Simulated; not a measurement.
# GaSiH4OF (SMILES [OH][GaH][SiH2]F) at PBE0/cc-pVDZ

Aim: the energy change on altering one bond length of GaSiH4OF at PBE0/cc-pVDZ, from 2 runs. 

The results are computed with an electronic-structure code.

101 further runs of the same task are left out: 101 set aside as unsound or not needed. Runs told in other sessions of the task aren't counted.

## 1. Starting point

The species is GaSiH4OF (8 atoms), meant as a singlet with charge 0. SMILES: `[OH][GaH][SiH2]F`. The shape is that of a PBE0-D4/def2-TZVP optimisation. This is one conformer, not always the lowest.

Bond lengths: O1–Ga2 1.790 Å, Ga2–Si3 2.420 Å, Si3–F4 1.613 Å, O1–H5 0.960 Å, Ga2–H6 1.562 Å, Si3–H7 1.488 Å, Si3–H8 1.488 Å. Angles: O1–Ga2–Si3 116.0°, Ga2–Si3–F4 107.9°, O1–Ga2–H6 113.5°, Si3–Ga2–H6 130.5°, Ga2–O1–H5 113.9°, Ga2–Si3–H7 113.0°, Ga2–Si3–H8 113.0°, F4–Si3–H7 107.4°, F4–Si3–H8 107.4°, H7–Si3–H8 107.8°.

## 2. A single-point energy at PBE0/cc-pVDZ

molecule.yaml reads:

```yaml
crystal:
  periodic: [false, false, false]
  atoms:
    - {symbol: O, position_ang: [-2.152600, 0.668300, 0.454500]}
    - {symbol: Ga, position_ang: [-0.411400, 1.077100, 0.391700]}
    - {symbol: Si, position_ang: [1.066700, -0.691400, -0.347100]}
    - {symbol: F, position_ang: [0.165400, -1.990600, -0.663200]}
    - {symbol: H, position_ang: [-2.350300, -0.231700, 0.185400]}
    - {symbol: H, position_ang: [-0.099500, 2.542900, 0.831400]}
    - {symbol: H, position_ang: [2.066800, -1.082700, 0.683500]}
    - {symbol: H, position_ang: [1.806900, -0.348800, -1.592100]}
basis:
  gaussian:
    orbitals: cc-pVDZ
hamiltonian:
  xc: pbe0
accuracy: high
output: {orbitals: {seedname: orbitals}}
```

Run with:

```sh
$ dft run molecule.yaml --threads 1 --pin off --max-ram 2610MiB --events-out events.jsonl --progress --plain --runs-dir runs
```

What it wrote:

```text
Warning: RAYON_NUM_THREADS=1 ignored (pool sized by the plan → 1); use --threads N
Functional definition: PBE0
  name "PBE0"
  parameter a = 0.25
  parameter kappa = 0.804
  parameter beta = 0.06672455060314922
  exchange = (1 - a)*pbe_x(kappa = kappa, mu = beta*pi^2/3) + a*exact_x
  correlation = pbe_c(beta = beta)
2087 factors; integrals over basis functions are off by at most 4.4e-9 eV
mean field evaluation 1: about -65064.7343 eV, gradient 5.7e1 eV
mean field evaluation 2: about -65025.6378 eV, gradient 1.4e2 eV
mean field evaluation 4: about -65070.3854 eV, gradient 1.0e1 eV
mean field evaluation 8: about -65070.6562 eV, gradient 3.2e-1 eV
mean field evaluation 16: about -65070.6565 eV, gradient 5.4e-5 eV
mean field -65070.65647697 eV, -2391.3025190535 hartree, gradient 9.8e-8 eV, S^2 0.000000; 0 other end points of the search recorded, 0 dependent functions left out
reference -65070.65647997 eV, -2391.3025191637 hartree; 33, 33 occupied and 60, 60 virtual orbitals, 2087 factors
Total energy: -65070.65647997 eV, -2391.3025191637 hartree
```

It took 13 s on 1 thread of Arm Neoverse V1, shared host; peak memory 0.36 GiB.

## 3. The distorted shape, same level

input.yaml reads:

```yaml
crystal:
  periodic: [false, false, false]
  atoms:
    - {symbol: O, position_ang: [-2.302611, 0.726994, 0.299914]}
    - {symbol: Ga, position_ang: [-0.561411, 1.135794, 0.237114]}
    - {symbol: Si, position_ang: [0.916689, -0.632706, -0.501686]}
    - {symbol: F, position_ang: [0.015389, -1.931906, -0.817786]}
    - {symbol: H, position_ang: [-2.500311, -0.173006, 0.030814]}
    - {symbol: H, position_ang: [-0.249511, 2.601594, 0.676814]}
    - {symbol: H, position_ang: [2.066800, -1.082700, 0.683500]}
    - {symbol: H, position_ang: [1.656889, -0.290106, -1.746686]}
basis:
  gaussian: {orbitals: cc-pVDZ}
hamiltonian: {xc: {name: PBE0}}
accuracy: high
output: {orbitals: {seedname: orbitals}}
```

Run with:

```sh
$ dft run input.yaml --threads 1 --pin off --max-ram 2610MiB --events-out events.jsonl --progress --plain --runs-dir runs
```

What it wrote, shortened:

```text
Warning: RAYON_NUM_THREADS=1 ignored (pool sized by the plan → 1); use --threads N
[... 7 set-up lines as earlier in the session ...]
2081 factors; integrals over basis functions are off by at most 4.6e-9 eV
mean field evaluation 1: about -65064.4333 eV, gradient 5.7e1 eV
mean field evaluation 2: about -65023.7339 eV, gradient 1.4e2 eV
mean field evaluation 4: about -65070.0904 eV, gradient 1.0e1 eV
mean field evaluation 8: about -65070.3710 eV, gradient 3.3e-1 eV
mean field evaluation 16: about -65070.3713 eV, gradient 2.3e-5 eV
mean field -65070.37129139 eV, -2391.2920386769 hartree, gradient 3.5e-8 eV, S^2 0.000000; 0 other end points of the search recorded, 0 dependent functions left out
reference -65070.37129441 eV, -2391.2920387876 hartree; 33, 33 occupied and 60, 60 virtual orbitals, 2081 factors
Total energy: -65070.37129441 eV, -2391.2920387876 hartree
```

Wall time 13 s (1 thread of Arm Neoverse V1, shared host); peak memory 0.36 GiB.

## 4. Outcome

At PBE0/cc-pVDZ:

| quantity | value |
| --- | --- |
| first shape: total energy | -2391.30252 Eh |
| first shape: HOMO energy | -7.63 eV |
| first shape: LUMO energy | -1.59 eV |
| first shape: HOMO–LUMO gap | 6.04 eV |
| distorted shape: total energy | -2391.29204 Eh |
| distorted shape: HOMO energy | -7.67 eV |
| distorted shape: LUMO energy | -1.68 eV |
| distorted shape: HOMO–LUMO gap | 5.99 eV |
| energy change with the Si3–H7 bond stretched from 1.488 to 1.712 Å | 0.285 eV |

With the Si3–H7 bond stretched from 1.488 to 1.712 Å the energy rises by 0.29 eV (27.5 kJ/mol). The first shape isn't relaxed at this level, so the change isn't measured from a minimum.
